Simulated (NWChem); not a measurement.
**the pair SiH3OF···CH4Si, step by step**

Aim: a single-point energy (singlet CH7FOSi2, TPSS-D3(0)/6-31+G*), then a single-point energy (singlet SiH3OF, TPSS-D3(0)/6-31+G*), then the energy (singlet CH4Si, TPSS-D3(0)/6-31+G*), then a single-point energy (singlet SiH3OF, TPSS-D3(0)/6-31+G*), then a single-point energy (singlet CH4Si, TPSS-D3(0)/6-31+G*) of CH7FOSi2 and its partners. 

The calculation is run with NWChem 7.3.0.

## (1) The molecule

CH7FOSi2 has 12 atoms, charge 0, and is taken as a singlet. The two molecules were placed rigidly side by side, at 0.9 times their contact distance; the pair isn't optimised.

Bond lengths: O1–Si2 1.630 Å, Si2–F3 1.596 Å, C7–Si8 1.892 Å, O1–H4 0.958 Å, Si2–H5 1.474 Å, Si2–H6 1.482 Å, C7–H9 1.098 Å, C7–H10 1.091 Å, C7–H11 1.098 Å, Si8–H12 1.531 Å. Some angles: O1–Si2–F3 111.0°, O1–Si2–H5 106.4°, O1–Si2–H6 111.7°, F3–Si2–H5 108.2°, F3–Si2–H6 106.0°, Si2–O1–H4 119.1°, C7–Si8–H12 94.2°, Si8–C7–H9 109.7°, Si8–C7–H10 113.8°, Si8–C7–H11 109.5°.

## (2) A single-point energy at TPSS-D3(0)/6-31+G(d) (spherical functions) (run 1)

Input file a.nw:

```
start a
title "CH7FOSi2 energy"
memory 2200 mb
geometry units angstroms noautosym nocenter noautoz
  O       -0.860520      -0.198530      -0.916400
  Si       0.371280       0.001370       0.131600
  F        0.173780      -0.912130       1.425500
  H       -1.721220       0.160870      -0.697900
  H        1.588580      -0.447830      -0.568100
  H        0.448080       1.396270       0.625300
  C        4.356750       3.342600       1.249570
  Si       3.777460       1.642510       0.653570
  H        5.038060       3.781700       0.509530
  H        4.851560       3.323080       2.221320
  H        3.498770       4.025630       1.299390
  H        3.196990       2.175520      -0.658870
end
basis spherical bse
  * library 6-31+G*
end
dft
  xc xtpss03 ctpss03
  mult 1
  disp vdw 3
  grid fine
  convergence energy 1e-08
  iterations 100
  mulliken
  print low
end
task dft
```

Command:

```console
$ nwchem a.nw > a.out
```

Output:

```text
[...]
 d= 0,ls=0.0,diis     1   -796.3276195944 -1.06D+03  1.56D-02  8.64D-01     3.8
[...]
 d= 0,ls=0.0,diis    11   -796.4323982055 -8.48D-10  1.38D-07  1.16D-10    31.3
         Total DFT energy =     -796.432398205483
      One electron energy =    -1616.593424016292
           Coulomb energy =      630.026933881456
    Exchange-Corr. energy =      -69.019108428779
 Nuclear repulsion energy =      259.157520582346
    Dispersion correction =       -0.004320224214
[...]
      Total Density - Mulliken Population Analysis
     ---------------------------------------------
    Atom       Charge   Shell Charges
 -----------   ------   -------------------------------------------------------
    1 O    8     8.68   2.00  0.90  2.95  0.96  1.79 -0.10  0.17  0.02
    2 Si  14    13.38   2.00  2.00  5.96  0.89  1.63  0.34  0.13  0.04  0.06  0.35
    3 F    9     9.26   2.00  0.93  3.31  1.06  1.97 -0.15  0.13  0.01
    4 H    1     0.52   0.48  0.04
    5 H    1     1.07   0.52  0.56
    6 H    1     1.12   0.52  0.60
    7 C    6     6.83   2.00  0.66  2.11  0.77  1.23  0.02  0.03  0.02
    8 Si  14    13.68   2.00  2.00  5.96  1.17  1.46  0.69  0.26  0.02  0.03  0.09
    9 H    1     0.77   0.52  0.25
   10 H    1     0.77   0.53  0.24
[...]
```

Wall time 32 s (1 thread of AMD EPYC 9R14 (Zen 4), shared host); peak memory 0.13 GiB.

## (3) SiH3OF: a single-point energy at TPSS-D3(0)/6-31+G(d) (spherical functions) (run 2)

Input file nw.nw:

```
start nw
title "FH3OSi"
memory total 2200 mb
charge 0

geometry units angstrom noautosym nocenter noautoz
O    -0.860520   -0.198530   -0.916400
Si    0.371280    0.001370    0.131600
F     0.173780   -0.912130    1.425500
H    -1.721220    0.160870   -0.697900
H     1.588580   -0.447830   -0.568100
H     0.448080    1.396270    0.625300
end

basis spherical bse
* library 6-31+G*
end

dft
xc xtpss03 ctpss03
mult 1
disp vdw 3
grid fine
convergence energy 1e-08
iterations 100
mulliken
print low
end

task dft energy
```

Command:

```console
$ nwchem nw.nw > nw.out
```

Output:

```text
[...]
 d= 0,ls=0.0,diis     1   -466.3989729549 -5.86D+02  2.38D-02  7.12D-01     1.0
[...]
 d= 0,ls=0.0,diis     8   -466.4818618914 -1.37D-09  6.01D-06  2.74D-07     5.9
         Total DFT energy =     -466.481861891436
      One electron energy =     -883.630493759781
           Coulomb energy =      338.835147269896
    Exchange-Corr. energy =      -41.212997779704
 Nuclear repulsion energy =      119.528438462613
    Dispersion correction =       -0.001956084459
[...]
      Total Density - Mulliken Population Analysis
     ---------------------------------------------
    Atom       Charge   Shell Charges
 -----------   ------   -------------------------------------------------------
    1 O    8     8.70   2.00  0.90  2.95  0.96  1.79 -0.09  0.17  0.02
    2 Si  14    13.32   2.00  2.00  5.96  0.89  1.63  0.34  0.09  0.03  0.05  0.34
    3 F    9     9.28   2.00  0.93  3.31  1.05  1.97 -0.14  0.14  0.01
    4 H    1     0.52   0.48  0.04
    5 H    1     1.09   0.52  0.57
    6 H    1     1.10   0.52  0.58
[...]
```

Wall time 6.6 s (1 thread of AMD EPYC 9R14 (Zen 4), shared host); peak memory 0.12 GiB.

## (4) CH4Si: a single-point energy at TPSS-D3(0)/6-31+G(d) (spherical functions) (run 3)

Input file test.nw:

```
echo
START test
TITLE "CH4Si"
memory 2200 mb

GEOMETRY units bohr noautosym nocenter noautoz
  C   8.23306429  6.31659854  2.36134507
  Si  7.13836485  3.10389406  1.23506830
  H   9.52055360  7.14637729  0.96287215
  H   9.16811968  6.27971109  4.19768644
  H   6.61171707  7.60733818  2.45549123
  H   6.04143552  4.11113698 -1.24508385
END

BASIS spherical bse
  * library 6-31+G*
END

DFT
  xc xtpss03 ctpss03
  mult 1
  disp vdw 3
  grid fine
  convergence energy 1e-08
  iterations 100
  mulliken
  print low
END

TASK dft
```

Command:

```console
$ nwchem test.nw > test.out
```

Output:

```text
[...]
 d= 0,ls=0.0,diis     1   -329.9282672846 -3.79D+02  1.13D-02  1.45D-01     0.7
[...]
 d= 0,ls=0.0,diis     8   -329.9487296783 -3.18D-09  4.92D-07  1.45D-10     4.2
         Total DFT energy =     -329.948729678339
      One electron energy =     -550.914512595053
           Coulomb energy =      200.168329837213
    Exchange-Corr. energy =      -27.805597103211
 Nuclear repulsion energy =       48.603724979141
    Dispersion correction =       -0.000674796429
[...]
      Total Density - Mulliken Population Analysis
     ---------------------------------------------
    Atom       Charge   Shell Charges
 -----------   ------   -------------------------------------------------------
    1 C    6     6.82   2.00  0.66  2.11  0.76  1.23  0.02  0.03  0.02
    2 Si  14    13.73   2.00  2.00  5.96  1.17  1.46  0.69  0.24  0.08  0.04  0.08
    3 H    1     0.77   0.52  0.25
    4 H    1     0.77   0.53  0.24
    5 H    1     0.77   0.52  0.25
    6 H    1     1.14   0.51  0.63
[...]
```

Wall time 4.8 s (1 thread of AMD EPYC 9R14 (Zen 4), shared host); peak memory 0.12 GiB.

## (5) SiH3OF among ghost functions: the energy at TPSS-D3(0)/6-31+G(d) (spherical functions, with ghost functions) (run 4)

Input file fh3osi.nw:

```
start fh3osi
memory 2200 mb
charge 0
geometry units angstroms noautosym nocenter noautoz
   O       -0.860520      -0.198530      -0.916400
   Si       0.371280       0.001370       0.131600
   F        0.173780      -0.912130       1.425500
   H       -1.721220       0.160870      -0.697900
   H        1.588580      -0.447830      -0.568100
   H        0.448080       1.396270       0.625300
   bqC      4.356750     3.342600     1.249570
   bqSi     3.777460     1.642510     0.653570
   bqH      5.038060     3.781700     0.509530
   bqH      4.851560     3.323080     2.221320
   bqH      3.498770     4.025630     1.299390
   bqH      3.196990     2.175520    -0.658870
end
basis "ao basis" spherical bse
   O library 6-31+G*
   Si library 6-31+G*
   F library 6-31+G*
   H library 6-31+G*
   bqC library C 6-31+G*
   bqSi library Si 6-31+G*
   bqH library H 6-31+G*
end
dft
   xc xtpss03 ctpss03
   disp vdw 3
   grid fine
   convergence energy 1e-08
   iterations 100
   mulliken
   noprint "final vectors analysis"
end
task dft
```

Command:

```console
$ nwchem fh3osi.nw > fh3osi.out
```

Output:

```text
[...]
          Wavefunction type:  closed shell.
          No. of atoms     :    12
          No. of electrons :    34
[...]
          Charge           :     0
          Spin multiplicity:     1
[...]
          AO basis - number of functions:   112
[...]
              XC Information
              --------------
                  TPSS metaGGA Exchange Functional  1.000
             TPSS03 metaGGA Correlation Functional  1.000
[...]
 d= 0,ls=0.0,diis     1   -466.3991950537 -5.86D+02  1.41D-02  7.12D-01     3.2
[...]
 d= 0,ls=0.0,diis     8   -466.4821468375 -1.70D-09  3.50D-06  2.72D-07    21.1
         Total DFT energy =     -466.482146837546
      One electron energy =     -883.626975367951
           Coulomb energy =      338.830827967328
    Exchange-Corr. energy =      -41.212481815077
 Nuclear repulsion energy =      119.528438462613
    Dispersion correction =       -0.001956084459
[...]
      Total Density - Mulliken Population Analysis
     ---------------------------------------------
    Atom       Charge   Shell Charges
 -----------   ------   -------------------------------------------------------
    1 O    8     8.69   2.00  0.90  2.95  0.96  1.79 -0.10  0.17  0.02
    2 Si  14    13.31   2.00  2.00  5.96  0.89  1.63  0.34  0.08  0.03  0.05  0.34
    3 F    9     9.28   2.00  0.93  3.31  1.06  1.97 -0.15  0.14  0.01
    4 H    1     0.52   0.48  0.04
    5 H    1     1.09   0.52  0.57
    6 H    1     1.10   0.52  0.59
    7 X    0    -0.00   0.00  0.00  0.00 -0.00 -0.00 -0.00 -0.00 -0.00
    8 X    0     0.01  -0.00 -0.00 -0.00 -0.00 -0.00  0.00  0.01  0.00  0.00  0.00
    9 X    0     0.00  -0.00  0.00
   10 X    0     0.00  -0.00  0.00
[...]
```

It took 22 s on 1 thread of AMD EPYC 9R14 (Zen 4), shared host; peak memory 0.13 GiB.

## (6) CH4Si among ghost functions: the energy at TPSS-D3(0)/6-31+G(d) (spherical functions, with ghost functions) (run 5)

Input file mol.nw:

```
echo
start mol
memory stack 880 mb heap 220 mb global 1100 mb

geometry units angstroms noautosym nocenter noautoz
  C     4.356750    3.342600    1.249570
  Si    3.777460    1.642510    0.653570
  H     5.038060    3.781700    0.509530
  H     4.851560    3.323080    2.221320
  H     3.498770    4.025630    1.299390
  H     3.196990    2.175520   -0.658870
  bqO     -0.860520    -0.198530    -0.916400
  bqSi     0.371280     0.001370     0.131600
  bqF      0.173780    -0.912130     1.425500
  bqH     -1.721220     0.160870    -0.697900
  bqH      1.588580    -0.447830    -0.568100
  bqH      0.448080     1.396270     0.625300
end

basis spherical bse
  C library 6-31+G*
  Si library 6-31+G*
  H library 6-31+G*
  bqO library O 6-31+G*
  bqSi library Si 6-31+G*
  bqF library F 6-31+G*
  bqH library H 6-31+G*
end

dft
  xc xtpss03 ctpss03
  disp vdw 3
  grid fine
  convergence energy 1e-08
  iterations 100
  mulliken
  noprint "final vectors analysis"
end

task dft
```

Command:

```console
$ nwchem mol.nw > mol.out
```

Output:

```text
[...]
          Wavefunction type:  closed shell.
          No. of atoms     :    12
          No. of electrons :    24
[...]
          Charge           :     0
          Spin multiplicity:     1
[...]
          AO basis - number of functions:   112
[...]
              XC Information
              --------------
                  TPSS metaGGA Exchange Functional  1.000
             TPSS03 metaGGA Correlation Functional  1.000
[...]
 d= 0,ls=0.0,diis     1   -329.9284335359 -3.79D+02  5.00D-03  1.46D-01     3.1
[...]
 d= 0,ls=0.0,diis     8   -329.9489289779 -3.32D-09  4.33D-07  3.15D-10    21.0
         Total DFT energy =     -329.948928977854
      One electron energy =     -550.908952759339
           Coulomb energy =      200.161741887454
    Exchange-Corr. energy =      -27.804771754495
 Nuclear repulsion energy =       48.603728444812
    Dispersion correction =       -0.000674796286
[...]
      Total Density - Mulliken Population Analysis
     ---------------------------------------------
    Atom       Charge   Shell Charges
 -----------   ------   -------------------------------------------------------
    1 C    6     6.83   2.00  0.66  2.11  0.76  1.23  0.03  0.03  0.02
    2 Si  14    13.69   2.00  2.00  5.96  1.17  1.46  0.70  0.24  0.04  0.04  0.08
    3 H    1     0.77   0.52  0.25
    4 H    1     0.77   0.53  0.24
    5 H    1     0.77   0.52  0.25
    6 H    1     1.13   0.51  0.63
    7 X    0     0.00  -0.00 -0.00 -0.00 -0.00  0.00  0.00 -0.00 -0.00
    8 X    0     0.03   0.00  0.00  0.00  0.00 -0.00 -0.00  0.00  0.01  0.01 -0.00
    9 X    0    -0.00  -0.00 -0.00  0.00  0.00 -0.00 -0.00  0.00  0.00
   10 X    0     0.00  -0.00  0.00
[...]
```

Run time: 22 s. Hardware: 1 thread of AMD EPYC 9R14 (Zen 4), shared host; peak memory 0.13 GiB.

## (7) Outcome

| quantity | value |
| --- | --- |
| run 1, TPSS-D3(0)/6-31+G*: total energy | -796.43240 Eh |
| run 1, TPSS-D3(0)/6-31+G*: dispersion energy | -11.34 kJ/mol |
| SiH3OF: total energy | -466.48186 Eh |
| SiH3OF: dispersion energy | -5.14 kJ/mol |
| CH4Si: total energy | -329.94873 Eh |
| CH4Si: dispersion energy | -1.77 kJ/mol |
| SiH3OF among ghost functions: total energy | -466.48215 Eh |
| SiH3OF among ghost functions: dipole moment | 1.70 D |
| SiH3OF among ghost functions: dispersion energy | -5.14 kJ/mol |
| CH4Si among ghost functions: total energy | -329.94893 Eh |
| CH4Si among ghost functions: dipole moment | 1.28 D |
| CH4Si among ghost functions: dispersion energy | -1.77 kJ/mol |
| interaction energy of the rigid parts SiH3OF and CH4Si (parts in their own basis; closest atoms 3.08 Å apart) | -0.049 eV |
| interaction energy of the rigid parts SiH3OF and CH4Si (parts in the whole basis, counterpoise; closest atoms 3.08 Å apart) | -0.036 eV |

In words: The interaction energy of the rigid parts SiH3OF and CH4Si (parts in their own basis; closest atoms 3.08 Å apart) is −0.05 eV (−4.7 kJ/mol): the parts attract. Without counterpoise this holds the superposition error of the basis. The interaction energy of the rigid parts SiH3OF and CH4Si (parts in the whole basis, counterpoise; closest atoms 3.08 Å apart) is −0.04 eV (−0.8 kcal/mol): the parts attract. The basis-set superposition error is 1.3 kJ/mol. Mulliken charges (run 1, TPSS-D3(0)/6-31+G*) run from -0.83 on C7 to +0.62 on Si2; in a basis this large or diffuse they mean little. Mulliken charges (CH4Si) run from -0.82 on C1 to +0.27 on Si2; in a basis this large or diffuse they mean little.
